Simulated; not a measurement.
# ThH2: a line through a two-coordinate scan, part 2 of 2

Aim: follow the energy of ThH₂ (I4/mmm, No. 139; 3 atoms in the cell) along one coordinate, amplitude of mode 7 (1004 cm⁻¹), with the other held at equal normal strain along x and y = 1.33 %.

DFT PBE, scalar-relativistic, plane waves, PAW. Earlier steps stand in the parts before.

### Step 7. The run at (−0.08 Å, 1.33 %)

input.yaml

```yaml
crystal:
  lattice:
    - [-2.0598400204, 2.0598400204, 2.457883401]
    - [2.0598400204, -2.0598400204, 2.457883401]
    - [2.0598400204, 2.0598400204, -2.457883401]
  atoms:
    - { symbol: Th, position: [0.0, 0.0, 0.0] }
    - { symbol: H, position: [0.75, 0.2303227437, 0.4803227437] }
    - { symbol: H, position: [0.25, 0.7696772563, 0.5196772563] }
basis:
  ecutwfc: 420
kpoints:
  mp_grid: { grid: [14, 14, 14] }
hamiltonian:
  xc: pbe
scf:
  occupations: { method: gaussian, width: 0.15 }
output:
  forces: true
  stress: true
  eigenvalues: true
```

The run is started by

```
$ dft run input.yaml --threads 4 --pin off --max-ram 10240MiB --backend cpu --events-out ev --progress --plain --runs-dir out
```

Output:

```text
[... 32 lines left out ...]
SCF 1 converged in 6 iterations: F = -13266.829942 eV  dr2 = 2.55e-9
SCF converged after 6 iterations
Free energy (F): -13266.829942 eV
Harris-Foulkes:  -13266.829942 eV  (|F-HF|=3.84e-10)
Internal energy: -13266.817146 eV  (E = F + TS)
E sigma→0 (E₀):  -13266.823544 eV
Entropy (-TS):   -0.012796 eV (-4.265 meV/atom)
Fermi energy:    12.653309 eV
--- Per-component energies (eV) ---
  E_band       = -33.333794
  E_kinetic    = 251.430234
  E_local      = -388.310698  (includes V_loc(G=0)·N_el)
  E_nonlocal   = 159.892074
  E_hartree    = 95.739108
  E_xc         = -406.997682
  E_vxc        = -200.976101  (∫ρ·V_xc dr)
  E_paw        = -12048.839380  (= ΣΔE_a)
  E_vpaw       = -46.845580  (= ΣTr[D̂ρ^β])
  E_aug_tail   = -0.002399  (compensation charges beyond the density's cutoff)
  E_ewald      = -929.728401
  E_smearing   = -0.012796  (= −TS)
  E_closure    = 0.000000  (closes the sum)
  Σ components = -13266.829942   (vs F -13266.829942, Δ=0.00e0)
--- Forces (eV/Å), atoms counted from 1 ---
  atom   1  Th     0.00000000     0.00000000     0.00000000
  atom   2  H      0.27840717     0.00000000    -0.03746944
  atom   3  H     -0.27840717     0.00000000     0.03746944
  max |Σ_I F_I| component: 0.00e0 eV/Å
--- Stress (GPa, compression-positive) ---
       -2.146333      -0.000000      -2.119642
       -0.000000      -3.062148      -0.000000
       -2.119642      -0.000000      -1.703210
  P = ⅓ Tr σ = -2.3039 GPa (-23.039 kbar)
--- Band table (eV; the first three rows and the last of 744) ---
  k-point 0: bands = ["-27.4355", "-4.7892", "-4.7868", "-4.7360", "4.5594", "8.9772", "12.5879", "12.6231", "13.6458", "13.6498", "13.7367"]
  k-point 1: bands = ["-27.4305", "-4.8726", "-4.7973", "-4.7607", "4.7494", "8.8120", "12.7106", "12.8016", "13.3743", "13.4977", "13.9402"]
  k-point 2: bands = ["-27.4167", "-5.0975", "-4.8314", "-4.8208", "5.2822", "8.4251", "12.7013", "13.0361", "13.2587", "13.4063", "14.1669"]
  k-point 743: bands = ["-27.2915", "-5.9577", "-5.4320", "-5.4305", "5.9107", "9.8805", "9.9286", "13.8594", "13.9445", "13.9459", "14.8436"]
```

Run time: 3.3 s. Hardware: 4 threads of Intel Xeon Platinum 8488C (Sapphire Rapids), shared host; peak memory 0.68 GiB.

On the map this point reads 32 meV.

### Step 8. Grid point (−0.04 Å, 1.33 %)

input.yaml: that of step 7 with these lines changed.

```diff
@@ -7,4 +7,4 @@
     - { symbol: Th, position: [0.0, 0.0, 0.0] }
-    - { symbol: H, position: [0.75, 0.2303227437, 0.4803227437] }
-    - { symbol: H, position: [0.25, 0.7696772563, 0.5196772563] }
+    - { symbol: H, position: [0.75, 0.2401613719, 0.4901613719] }
+    - { symbol: H, position: [0.25, 0.7598386281, 0.5098386281] }
 basis:
```

The run is started by

```
$ dft run input.yaml --threads 4 --pin off --max-ram 10240MiB --backend cpu --events-out ev --progress --plain --runs-dir out
```

Output:

```text
Warning: RAYON_NUM_THREADS=4 ignored (pool sized by the plan → 4); use --threads N
[... 9 set-up lines as earlier in the session ...]
Crystal: 3 atoms, lattice volume = 41.715 Å³
Basis set: ecut = 420 eV, 837 PW (Γ), exchange–correlation on 54×54×54 points (8 copies of the dense FFT grid, shifted against one another)
Bands: 11, of which v1, the nominal top of the filled ones, is band 7 counted from 1 (6 counted from 0)
[... 2 set-up lines as earlier in the session ...]
k-points: 744 of 2744
[... 8 set-up lines as earlier in the session ...]
SCF iter   1: F=—  HF=-13266.845459 eV  |F-HF|=—  |Δ(HF+E_count)|=         —  Δρ=3.09e-3  dr2=1.55e-3  ethr=1.77e-3  ⟨swp⟩=3.0  Hψ=34780  notcnv=0
preconditioner: auto → Kerker (q_TF=auto, 2.274 Å⁻¹)  [metal: Δε(μ)=0.008 eV  Ē_g=12.056 eV  σ=0.150 eV  W_gap=0.03  n_scr=12 (ndim 8)  ℏωp=19.9 eV  f_vac=0.000  D(μ)=1.13/eV (n_scr^D=12)]
SCF iter   2: F=—  HF=-13266.846552 eV  |F-HF|=—  |Δ(HF+E_count)|=   1.09e-3  Δρ=1.76e-3  dr2=5.57e-4  ethr=1.11e-5  ⟨swp⟩=2.7  Hψ=19840  notcnv=0
SCF iter   3: F=—  HF=-13266.846858 eV  |F-HF|=—  |Δ(HF+E_count)|=   3.06e-4  Δρ=1.98e-4  dr2=2.25e-5  ethr=3.98e-6  ⟨swp⟩=2.3  Hψ=11257  notcnv=0
SCF iter   4: F=—  HF=-13266.846855 eV  |F-HF|=—  |Δ(HF+E_count)|=   2.53e-6  Δρ=5.88e-5  dr2=1.06e-6  ethr=1.61e-7  ⟨swp⟩=2.8  Hψ=12343  notcnv=0
iter 5 did not close the SCF: its close was put off for the readings that it lacked (scf_convergence_deferred on its scf_iter line)
SCF iter   5: F=-13266.846856 eV  HF=-13266.846855 eV  |F-HF|=2.33e-8  |Δ(HF+E_count)|=   1.69e-8  Δρ=1.63e-5  dr2=6.21e-8  ethr=7.60e-9  ⟨swp⟩=1.6  Hψ=10901  notcnv=0
SCF iter   6: F=-13266.846856 eV  HF=-13266.846856 eV  |F-HF|=6.13e-10  |Δ(HF+E_count)|=   2.81e-8  Δρ=2.91e-6  dr2=2.65e-9  ethr=4.44e-10  ⟨swp⟩=3.3  Hψ=36356  notcnv=0
SCF 1 converged in 6 iterations: F = -13266.846856 eV  dr2 = 2.65e-9
SCF converged after 6 iterations
Free energy (F): -13266.846856 eV
Harris-Foulkes:  -13266.846856 eV  (|F-HF|=6.13e-10)
Internal energy: -13266.834108 eV  (E = F + TS)
E sigma→0 (E₀):  -13266.840482 eV
Entropy (-TS):   -0.012747 eV (-4.249 meV/atom)
Fermi energy:    12.659865 eV
--- Per-component energies (eV) ---
  E_band       = -33.337388
  E_kinetic    = 251.368163
  E_local      = -388.070201  (includes V_loc(G=0)·N_el)
  E_nonlocal   = 159.890397
  E_hartree    = 95.638811
  E_xc         = -406.980390
  E_vxc        = -200.953442  (∫ρ·V_xc dr)
  E_paw        = -12048.839982  (= ΣΔE_a)
  E_vpaw       = -46.847992  (= ΣTr[D̂ρ^β])
  E_aug_tail   = -0.002400  (compensation charges beyond the density's cutoff)
  E_ewald      = -929.838505
  E_smearing   = -0.012747  (= −TS)
  E_closure    = 0.000000  (closes the sum)
  Σ components = -13266.846856   (vs F -13266.846856, Δ=0.00e0)
--- Forces (eV/Å), atoms counted from 1 ---
  atom   1  Th     0.00000000     0.00000000     0.00000000
  atom   2  H      0.13899231     0.00000000    -0.00936590
  atom   3  H     -0.13899231     0.00000000     0.00936590
  max |Σ_I F_I| component: 0.00e0 eV/Å
--- Stress (GPa, compression-positive) ---
       -2.639156      -0.000000      -1.056000
       -0.000000      -2.868746      -0.000000
       -1.056000      -0.000000      -1.869121
  P = ⅓ Tr σ = -2.4590 GPa (-24.590 kbar)
--- Band table (eV; the first three rows and the last of 744) ---
  k-point 0: bands = ["-27.4365", "-4.7875", "-4.7869", "-4.7368", "4.5611", "8.9742", "12.6148", "12.6237", "13.6467", "13.6477", "13.7329"]
  k-point 1: bands = ["-27.4315", "-4.8718", "-4.7964", "-4.7615", "4.7512", "8.8092", "12.7295", "12.8132", "13.3695", "13.4959", "13.9377"]
  k-point 2: bands = ["-27.4177", "-5.0966", "-4.8304", "-4.8217", "5.2847", "8.4220", "12.7201", "13.0354", "13.2651", "13.4020", "14.1648"]
  k-point 743: bands = ["-27.2926", "-5.9545", "-5.4308", "-5.4304", "5.9014", "9.8809", "9.9236", "13.8619", "13.9440", "13.9443", "14.8450"]
```

Wall time 3.2 s (4 threads of Intel Xeon Platinum 8488C (Sapphire Rapids), shared host); peak memory 0.68 GiB.

That is 15 meV from the zero.

### Step 9. Point (0.00 Å, 1.33 %)

input.yaml: that of step 8 with these lines changed.

```diff
@@ -7,4 +7,4 @@
     - { symbol: Th, position: [0.0, 0.0, 0.0] }
-    - { symbol: H, position: [0.75, 0.2401613719, 0.4901613719] }
-    - { symbol: H, position: [0.25, 0.7598386281, 0.5098386281] }
+    - { symbol: H, position: [0.75, 0.25, 0.5] }
+    - { symbol: H, position: [0.25, 0.75, 0.5] }
 basis:
```

The run is started by

```
$ dft run input.yaml --threads 4 --pin off --max-ram 10240MiB --backend cpu --events-out ev --progress --plain --runs-dir out
```

Output:

```text
Warning: RAYON_NUM_THREADS=4 ignored (pool sized by the plan → 4); use --threads N
[... 9 set-up lines as earlier in the session ...]
Crystal: 3 atoms, lattice volume = 41.715 Å³
Basis set: ecut = 420 eV, 837 PW (Γ), exchange–correlation on 54×54×54 points (8 copies of the dense FFT grid, shifted against one another)
Bands: 11, of which v1, the nominal top of the filled ones, is band 7 counted from 1 (6 counted from 0)
Symmetry: 16 space group operations
Space group: I4/mmm (ITA 139), of the structure as read, at distance tolerance 3.5e-5 Å
k-points: 244 of 2744
[... 8 set-up lines as earlier in the session ...]
SCF iter   1: F=—  HF=-13266.851104 eV  |F-HF|=—  |Δ(HF+E_count)|=         —  Δρ=3.09e-3  dr2=1.55e-3  ethr=1.77e-3  ⟨swp⟩=3.0  Hψ=11403  notcnv=0
preconditioner: auto → Kerker (q_TF=auto, 2.274 Å⁻¹)  [metal: Δε(μ)=0.001 eV  Ē_g=12.056 eV  σ=0.150 eV  W_gap=0.00  n_scr=12 (ndim 8)  ℏωp=19.9 eV  f_vac=0.000  D(μ)=1.13/eV (n_scr^D=12)]
SCF iter   2: F=—  HF=-13266.852187 eV  |F-HF|=—  |Δ(HF+E_count)|=   1.08e-3  Δρ=1.76e-3  dr2=5.60e-4  ethr=1.11e-5  ⟨swp⟩=2.7  Hψ=6544  notcnv=0
SCF iter   3: F=—  HF=-13266.852491 eV  |F-HF|=—  |Δ(HF+E_count)|=   3.04e-4  Δρ=1.99e-4  dr2=2.30e-5  ethr=4.00e-6  ⟨swp⟩=2.3  Hψ=3700  notcnv=0
SCF iter   4: F=—  HF=-13266.852488 eV  |F-HF|=—  |Δ(HF+E_count)|=   2.66e-6  Δρ=5.92e-5  dr2=1.02e-6  ethr=1.64e-7  ⟨swp⟩=2.8  Hψ=3977  notcnv=0
iter 5 did not close the SCF: its close was put off for the readings that it lacked (scf_convergence_deferred on its scf_iter line)
SCF iter   5: F=-13266.852488 eV  HF=-13266.852488 eV  |F-HF|=2.32e-8  |Δ(HF+E_count)|=   4.18e-8  Δρ=1.59e-5  dr2=5.98e-8  ethr=7.31e-9  ⟨swp⟩=1.6  Hψ=3629  notcnv=0
SCF iter   6: F=-13266.852488 eV  HF=-13266.852488 eV  |F-HF|=6.73e-10  |Δ(HF+E_count)|=   2.77e-8  Δρ=2.90e-6  dr2=2.53e-9  ethr=4.27e-10  ⟨swp⟩=3.3  Hψ=11841  notcnv=0
SCF 1 converged in 6 iterations: F = -13266.852488 eV  dr2 = 2.53e-9
SCF converged after 6 iterations
Free energy (F): -13266.852488 eV
Harris-Foulkes:  -13266.852488 eV  (|F-HF|=6.73e-10)
Internal energy: -13266.839767 eV  (E = F + TS)
E sigma→0 (E₀):  -13266.846127 eV
Entropy (-TS):   -0.012721 eV (-4.240 meV/atom)
Fermi energy:    12.662036 eV
--- Per-component energies (eV) ---
  E_band       = -33.338651
  E_kinetic    = 251.347502
  E_local      = -387.990161  (includes V_loc(G=0)·N_el)
  E_nonlocal   = 159.889924
  E_hartree    = 95.605382
  E_xc         = -406.974621
  E_vxc        = -200.945879  (∫ρ·V_xc dr)
  E_paw        = -12048.840221  (= ΣΔE_a)
  E_vpaw       = -46.848839  (= ΣTr[D̂ρ^β])
  E_aug_tail   = -0.002401  (compensation charges beyond the density's cutoff)
  E_ewald      = -929.875170
  E_smearing   = -0.012721  (= −TS)
  E_closure    = -0.000000  (closes the sum)
  Σ components = -13266.852488   (vs F -13266.852488, Δ=0.00e0)
--- Forces (eV/Å), atoms counted from 1 ---
  atom   1  Th     0.00000000    -0.00000000    -0.00000000
  atom   2  H      0.00000000    -0.00000000    -0.00000000
  atom   3  H     -0.00000000     0.00000000     0.00000000
  max |Σ_I F_I| component: 5.42e-20 eV/Å
--- Stress (GPa, compression-positive) ---
       -2.804111      -0.000000       0.000000
       -0.000000      -2.804111      -0.000000
        0.000000       0.000000      -1.923784
  P = ⅓ Tr σ = -2.5107 GPa (-25.107 kbar)
--- Band table (eV; the first three rows and the last of 244) ---
  k-point 0: bands = ["-27.4368", "-4.7869", "-4.7869", "-4.7371", "4.5617", "8.9732", "12.6238", "12.6238", "13.6471", "13.6471", "13.7316"]
  k-point 1: bands = ["-27.4319", "-4.8715", "-4.7962", "-4.7618", "4.7519", "8.8083", "12.7349", "12.8182", "13.3677", "13.4952", "13.9369"]
  k-point 2: bands = ["-27.4180", "-5.0963", "-4.8301", "-4.8219", "5.2855", "8.4210", "12.7264", "13.0350", "13.2673", "13.4005", "14.1641"]
  k-point 243: bands = ["-27.2930", "-5.9534", "-5.4304", "-5.4304", "5.8982", "9.8811", "9.9219", "13.8628", "13.9438", "13.9438", "14.8454"]
```

It took 1.3 s on 4 threads of Intel Xeon Platinum 8488C (Sapphire Rapids), shared host; peak memory 0.49 GiB.

That is 10 meV from the zero.

### Step 10. The same system, input altered

input.yaml: that of step 9 with these lines changed.

```diff
@@ -10,3 +10,3 @@
 basis:
-  ecutwfc: 420
+  ecutwfc: 30
 kpoints:
@@ -17,5 +17,6 @@
   occupations: { method: gaussian, width: 0.15 }
+  max_iter: 50
 output:
   forces: true
+  eigenvalues: true
   stress: true
-  eigenvalues: true
```

The run is started by

```
$ dft run input.yaml --threads 4 --pin off --max-ram 10240MiB --backend cpu --events-out ev --progress --plain --runs-dir out
```

Output:

```text
Warning: basis.ecutwfc = 30 eV is below the records' recommended 420 eV, and the density's cutoff is lower with it unless basis.ecutrho_ratio is high enough to keep the records' density cutoff: compare with a run at a higher cutoff
Warning: RAYON_NUM_THREADS=4 ignored (pool sized by the plan → 4); use --threads N
[... 9 set-up lines as earlier in the session ...]
Crystal: 3 atoms, lattice volume = 41.715 Å³
Basis set: ecut = 30 eV, 15 PW (Γ), exchange–correlation on 16×16×16 points (8 copies of the dense FFT grid, shifted against one another)
Bands: 11, of which v1, the nominal top of the filled ones, is band 7 counted from 1 (6 counted from 0)
[... 2 set-up lines as earlier in the session ...]
k-points: 244 of 2744
[... 8 set-up lines as earlier in the session ...]
SCF iter   1: F=—  HF=-13184.821473 eV  |F-HF|=—  |Δ(HF+E_count)|=         —  Δρ=2.40e-1  dr2=3.46e1  ethr=1.77e-3  ⟨swp⟩=1.0  Hψ=3795  notcnv=0
preconditioner: auto → Kerker (q_TF=auto, 2.274 Å⁻¹)  [metal: Δε(μ)=0.001 eV  Ē_g=12.579 eV  σ=0.150 eV  W_gap=0.00  n_scr=12 (ndim 8)  ℏωp=19.9 eV  f_vac=0.002  D(μ)=0.49/eV (n_scr^D=0)]
SCF iter   2: F=—  HF=-13177.149981 eV  |F-HF|=—  |Δ(HF+E_count)|=    7.67e0  Δρ=1.68e-1  dr2=1.85e1  ethr=1.77e-3  ⟨swp⟩=1.0  Hψ=3796  notcnv=0
SCF iter   3: F=—  HF=-13165.828842 eV  |F-HF|=—  |Δ(HF+E_count)|=    1.13e1  Δρ=3.73e-2  dr2=1.21e0  ethr=1.77e-3  ⟨swp⟩=2.0  Hψ=5784  notcnv=0
SCF iter   4: F=—  HF=-13164.914603 eV  |F-HF|=—  |Δ(HF+E_count)|=   9.14e-1  Δρ=5.21e-3  dr2=1.08e-2  ethr=1.77e-3  ⟨swp⟩=1.3  Hψ=4086  notcnv=0
SCF iter   5: F=—  HF=-13164.914403 eV  |F-HF|=—  |Δ(HF+E_count)|=   2.00e-4  Δρ=1.15e-3  dr2=7.67e-4  ethr=7.72e-5  ⟨swp⟩=1.0  Hψ=2845  notcnv=0
SCF iter   6: F=—  HF=-13164.914349 eV  |F-HF|=—  |Δ(HF+E_count)|=   5.46e-5  Δρ=2.33e-4  dr2=3.79e-5  ethr=5.48e-6  ⟨swp⟩=1.5  Hψ=2827  notcnv=0
SCF iter   7: F=—  HF=-13165.396611 eV  |F-HF|=—  |Δ(HF+E_count)|=   4.82e-1  Δρ=6.73e-5  dr2=2.87e-6  ethr=2.71e-7  ⟨swp⟩=2.0  Hψ=4174  notcnv=0
SCF iter   8: F=—  HF=-13165.396610 eV  |F-HF|=—  |Δ(HF+E_count)|=   1.10e-6  Δρ=1.72e-5  dr2=1.93e-7  ethr=2.05e-8  ⟨swp⟩=2.0  Hψ=3208  notcnv=0
SCF iter   9: F=-13165.396610 eV  HF=-13165.396610 eV  |F-HF|=5.89e-10  |Δ(HF+E_count)|=   4.43e-8  Δρ=2.44e-6  dr2=3.54e-9  ethr=7.14e-10  ⟨swp⟩=3.0  Hψ=6480  notcnv=0
SCF 1 converged in 9 iterations: F = -13165.396610 eV  dr2 = 3.54e-9
SCF converged after 9 iterations
Free energy (F): -13165.396610 eV
Harris-Foulkes:  -13165.396610 eV  (|F-HF|=5.89e-10)
Internal energy: -13165.390851 eV  (E = F + TS)
E sigma→0 (E₀):  -13165.393730 eV
Entropy (-TS):   -0.005759 eV (-1.920 meV/atom)
Fermi energy:    16.094509 eV
--- Per-component energies (eV) ---
  E_band       = -3.550578
  E_kinetic    = 178.610038
  E_local      = -130.508294  (includes V_loc(G=0)·N_el)
  E_nonlocal   = 112.240125
  E_hartree    = 21.633143
  E_xc         = -379.637780
  E_vxc        = -171.920648  (∫ρ·V_xc dr)
  E_paw        = -12037.937304  (= ΣΔE_a)
  E_vpaw       = -35.322055  (= ΣTr[D̂ρ^β])
  E_aug_tail   = 0.084391  (compensation charges beyond the density's cutoff)
  E_ewald      = -929.875170
  E_smearing   = -0.005759  (= −TS)
  E_closure    = -0.000000  (closes the sum)
  Σ components = -13165.396610   (vs F -13165.396610, Δ=0.00e0)
--- Forces (eV/Å), atoms counted from 1 ---
  atom   1  Th     0.00000000    -0.00000000    -0.00000000
  atom   2  H     -0.00000000     0.00000000     0.00000000
  atom   3  H      0.00000000     0.00000000    -0.00000000
  max |Σ_I F_I| component: 5.42e-20 eV/Å
--- Stress (GPa, compression-positive) ---
     -423.737234       0.000000       0.000000
        0.000000    -423.737234      -0.000000
        0.000000      -0.000000    -434.133663
  P = ⅓ Tr σ = -427.2027 GPa (-4272.027 kbar)
--- Band table (eV; the first three rows and the last of 244) ---
  k-point 0: bands = ["-34.8217", "-2.7033", "-0.7058", "-0.7058", "6.9146", "13.8306", "15.2400", "15.2400", "17.3269", "17.4363", "19.2118"]
  k-point 1: bands = ["-34.7682", "-2.6789", "-0.7662", "-0.6611", "7.1167", "13.1902", "15.3738", "16.0591", "17.1806", "17.4675", "19.0158"]
  k-point 2: bands = ["-34.6078", "-2.6030", "-0.9229", "-0.5263", "7.6948", "12.2963", "15.7716", "16.6375", "17.4890", "17.5754", "18.9432"]
  k-point 243: bands = ["-32.9767", "-1.7400", "-1.7400", "1.1211", "9.4636", "13.5084", "16.0436", "21.2580", "22.3147", "22.3147", "24.5091"]
```

It took 0.31 s on 4 threads of Intel Xeon Platinum 8488C (Sapphire Rapids), shared host; peak memory 0.32 GiB.

### Step 11. Can this result be trusted?

The run converged and reported no error, with warnings (cutoff below recommended). It gives a pressure of -427 GPa, far from the sound run.

Look at the input: basis.ecutwfc is 30. The basis cutoff is far too low: the plane waves can't represent the orbitals near the cores. The potentials' recommended cutoff is 420 eV.

To undo it: set basis.ecutwfc to 420.

| run | ending | energy change | pressure (GPa) | gap (eV) | force (eV/Å) | cycles | time |
| --- | --- | --- | --- | --- | --- | --- | --- |
| step 9 | converged | 0 | -2.5 | 0.00 | 0.00 | 6 | 1.3 s |
| altered | converged | +33.82 eV/atom | -427.2 | 0.00 | 0.00 | 9 | 0.31 s |

Changing the cutoff moves the energy by +33.82 eV/atom, and the pressure goes from -2.5 to -427.2 GPa. The lower cutoff gives the higher energy: the smaller basis describes the state less well. The log warns that the cutoff is under what these potentials recommend, so the shift is basis error. Cost: 9 SCF cycles against 6, 0.31 s against 1.3 s.

### Step 12. Results

This closing draws on all 2 parts.

| amplitude of mode 7 (1004 cm⁻¹), largest displacement in the unstrained cell (Å) | step | energy (meV) | slope (meV per Å) |
| --- | --- | --- | --- |
| −0.20 | 3 | 152 | −1433 |
| −0.16 | 4 | 100 | −1137 |
| −0.12 | 5 | 60 | −849 |
| −0.08 | 7 | 32 | −564 |
| −0.04 | 8 | 15 | −282 |
| 0.00 | 9 | 10 | 0 |
| 0.04 | – | 15 | 282 |
| 0.08 | – | 32 | 564 |
| 0.12 | – | 60 | 849 |
| 0.16 | – | 100 | 1137 |
| 0.20 | – | 152 | 1433 |

Energies count from the relaxed high-symmetry cell. Rows without a step come from runs not printed here or follow by symmetry. Slopes come from the forces (and the stress, where the cell changes), not from differences of energies.

| run | outcome |
| --- | --- |
| step 6, run with mp_grid.grid [7, 7, 7], dispersion d4 (against step 5) | -243.1 meV/atom; the pressure goes from -2.0 to -4.6 GPa |
| step 10, run with ecutwfc 30 (against step 9) | converged, 9 SCF cycles; not a sound result |

What this shows: The lowest point of the line is at 0.00 Å, 10 meV from the zero. The highest point computed, at −0.20 Å, lies 142 meV above the lowest. This is one cut through a surface in two coordinates; the map's lowest point lies off it. Spin-orbit coupling is left out for Th.
